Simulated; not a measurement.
# CuO (CsCl type): one cell, many starting occupations, part 4 of 4

Aim: start the open shells of CuO (CsCl type) from different occupation matrices at one fixed cell, and see in which states the SCF ends. Cell and atoms stay fixed. The cell was built by placing the elements on the sites of a structure type; the runs don't test whether it is the stable form.

DFT PBE+U (U_eff = 7 eV on Cu d), plane waves, PAW. Earlier steps stand in the parts before.

**6. Random orbitals: drawn by pairs, first filling**

File input.yaml:

```yaml
crystal:
  lattice:
    - [2.55255061, 0.0, 0.0]
    - [0.0, 2.55255061, 0.0]
    - [0.0, 0.0, 2.55255061]
  atoms:
    - { symbol: Cu, position: [0.0, 0.0, 0.0], spin: 1.0, spin_axis: [0.57735, 0.57735, 0.57735] }
    - { symbol: O, position: [0.5, 0.5, 0.5] }
basis:
  ecutwfc: 420
  ecutrho_ratio: 4
kpoints:
  mp_grid: { grid: [7, 7, 7] }
hamiltonian:
  xc: pbe
  hubbard:
    sites:
      - { site: 0, l: d, u_eff: 7.0, starting_ns: [{ occupation_matrix: s0 }] }
    occupation_matrices:
      s0:
        spinor_matrix:
          - [[0.76924, 0.0], [0.0, 0.0], [0.0, 0.0], [0.0, 0.0], [0.0, 0.0], [0.27424, -0.27424], [0.0, 0.0], [0.0, 0.0], [0.0, 0.0], [0.0, 0.0]]
          - [[0.0, 0.0], [0.97, 0.0], [0.0, 0.0], [0.0, 0.0], [0.0, 0.0], [0.0, 0.0], [0.0, 0.0], [0.0, 0.0], [0.0, 0.0], [0.0, 0.0]]
          - [[0.0, 0.0], [0.0, 0.0], [0.97, 0.0], [0.0, 0.0], [0.0, 0.0], [0.0, 0.0], [0.0, 0.0], [0.0, 0.0], [0.0, 0.0], [0.0, 0.0]]
          - [[0.0, 0.0], [0.0, 0.0], [0.0, 0.0], [0.97, 0.0], [0.0, 0.0], [0.0, 0.0], [0.0, 0.0], [0.0, 0.0], [0.0, 0.0], [0.0, 0.0]]
          - [[0.0, 0.0], [0.0, 0.0], [0.0, 0.0], [0.0, 0.0], [0.97, 0.0], [0.0, 0.0], [0.0, 0.0], [0.0, 0.0], [0.0, 0.0], [0.0, 0.0]]
          - [[0.27424, 0.27424], [0.0, 0.0], [0.0, 0.0], [0.0, 0.0], [0.0, 0.0], [0.22076, 0.0], [0.0, 0.0], [0.0, 0.0], [0.0, 0.0], [0.0, 0.0]]
          - [[0.0, 0.0], [0.0, 0.0], [0.0, 0.0], [0.0, 0.0], [0.0, 0.0], [0.0, 0.0], [0.97, 0.0], [0.0, 0.0], [0.0, 0.0], [0.0, 0.0]]
          - [[0.0, 0.0], [0.0, 0.0], [0.0, 0.0], [0.0, 0.0], [0.0, 0.0], [0.0, 0.0], [0.0, 0.0], [0.97, 0.0], [0.0, 0.0], [0.0, 0.0]]
          - [[0.0, 0.0], [0.0, 0.0], [0.0, 0.0], [0.0, 0.0], [0.0, 0.0], [0.0, 0.0], [0.0, 0.0], [0.0, 0.0], [0.97, 0.0], [0.0, 0.0]]
          - [[0.0, 0.0], [0.0, 0.0], [0.0, 0.0], [0.0, 0.0], [0.0, 0.0], [0.0, 0.0], [0.0, 0.0], [0.0, 0.0], [0.0, 0.0], [0.97, 0.0]]
    ns_hold: { iters: 12 }
scf:
  occupations: { method: gaussian, width: 0.05 }
  lower_state_search: "off"
  max_iter: 150
output:
  forces: true
  stress: true
  eigenvalues: true
  populations: true
  hubbard: { sites: [{ site: 0, l: d }] }
magnetization:
  noncollinear: true
  spin_orbit: true
```

The typed matrices put 0.97 on the chosen orbitals and 0.02 on the others, and are held for 12 cycles. This run includes spin–orbit coupling.

Started as:

```bash
$ dft run input.yaml --threads 2 --pin off --max-ram 3072MiB --backend cpu --events-out ev --progress --plain --runs-dir out
```

The log of the run, shortened:

```text
Warning: crystal.symmetry: narrowed to the stabiliser of the occupation matrices — unitary ops 6 → 2, anti-unitary 6 → 2; lowered by the specified shell (site 0, l: d); largest admitted image defect 1.3e-15, smallest excluded 5.6e-1 — at a splitting's scale: the group the occupation [...]
Warning: output.stress: scf.convergence.dr2_threshold = 1e-7 eV (the SCF's general default) is looser than the 2e-10 eV advised for a printed stress (1e-10 eV for each atom of the cell: 2). What an SCF threshold leaves in a stress goes as its square root, and in the free energy as the [...]
Warning: RAYON_NUM_THREADS=2 ignored (pool sized by the plan → 2); use --threads N
[...]
WARN: hamiltonian.hubbard: on 1 of 1 specified blocks the occupation matrix of this SCF's result fails the test of the specified filling. At site 0 (sites count from 0 in the list of atoms of the cell that this SCF solves) the least filled combination of the orbitals specified full has [...]
  P = ⅓ Tr σ = 29.3119 GPa (293.119 kbar)
--- Band table (eV; the first three rows and the last of 100) ---
[...]
Occupation matrices written to <dir>
--- Löwdin populations: 2 sites ---
  site symbol       q [e]
     0     Cu     18.1641
     1      O      6.7388
  spilling = 0.003883 (of n_electrons = 25.000000)
--- Occupation matrices: 1 shell (run DFT+U table (all-electron-ortho-atomic); ε = 1.49e-3) ---
  Cu0 d_3D: site group Oh (m-3m)
  Cu0 d_3D spinor Tr n = 9.6902  λ = 0.896 0.907 0.916 0.993 0.993 0.996 0.996 0.998 0.998 0.998  [xy 0.35 (T2g 1.00) E5/2g(0.70) | xz 0.35 (T2g 1.00) G3/2g(0.63) | xy 0.35 (T2g 1.00) G3/2g(1.00) | 2× x2-y2 0.50 (Eg 1.00) G3/2g(1.00) | 2× x2-y2 0.50 (Eg 1.00) G3/2g(1.00) | 3× xy 0.33 (T2g [...]
  specified occupation → Cu0 d_3D spinor: matrix, ‖Δ‖_F = 0.9816, Tr Δ = -0.9402, displaced = 0.6611, d_λ = 0.8827; orbital distance = 1.4135
  Tr n, λ and their labels are of the run-group-symmetrised matrices; stabiliser: 4 of 96 elements of G0×{1,Θ} (closed), max defect 3.7e-15 at τ = 3.2e-4
```

Wall time 35 s (2 threads of Arm Neoverse V2, shared host); peak memory 0.51 GiB.

It ends with no gap, pressure 29.3 GPa, moments in spheres Cu1 (0.19, 0.19, 0.17); O2 (0.42, 0.42, 0.39) μB, largest force component 0.00 eV/Å, 2 symmetry operations imposed. The program reports that the typed filling wasn't kept.

The shells' filling, with natural orbitals sorted by occupation:

```
         shell     channel  electrons  over 0.8  0.2 to 0.8  under 0.2
Cu 3d (atom 1)  both spins       9.69        10           0          0
```

Spin moments on the atoms, as numbers:

```
atom  x (μB)  y (μB)  z (μB)
 Cu1    0.19    0.19    0.17
  O2    0.42    0.42    0.39
```

**7. Results**

The summary covers parts 1 to 4.

Energies count from the lowest free state with spin–orbit coupling and have the smearing extrapolated to zero.

| start | energy (meV/atom) | gap (eV) | pressure (GPa) | largest moment (μB) | SCF cycles | time |
| --- | --- | --- | --- | --- | --- | --- |
| random orbitals: single harmonics, first filling | 0.0 | metal | 29.3 | 0.71 | 41 | 44 s |
| random orbitals: fully mixed, first filling | 0.0 | metal | 29.3 | 0.71 | 34 | 71 s |
| random orbitals: drawn by pairs, first filling | 0.0 | metal | 29.3 | 0.71 | 36 | 35 s |
| natural orbitals of the symmetric run, filled by rank | 0.0 | metal | 29.3 | 0.71 | 37 | 63 s |
| from atoms, symmetry kept, no search | 0.0 | metal | 29.3 | 0.71 | 16 | 8.9 s |

The 5 free runs with spin–orbit coupling end within about 1 meV/atom of each other. The lowest state found need not be the ground state, and the geometry wasn't relaxed for any of them.
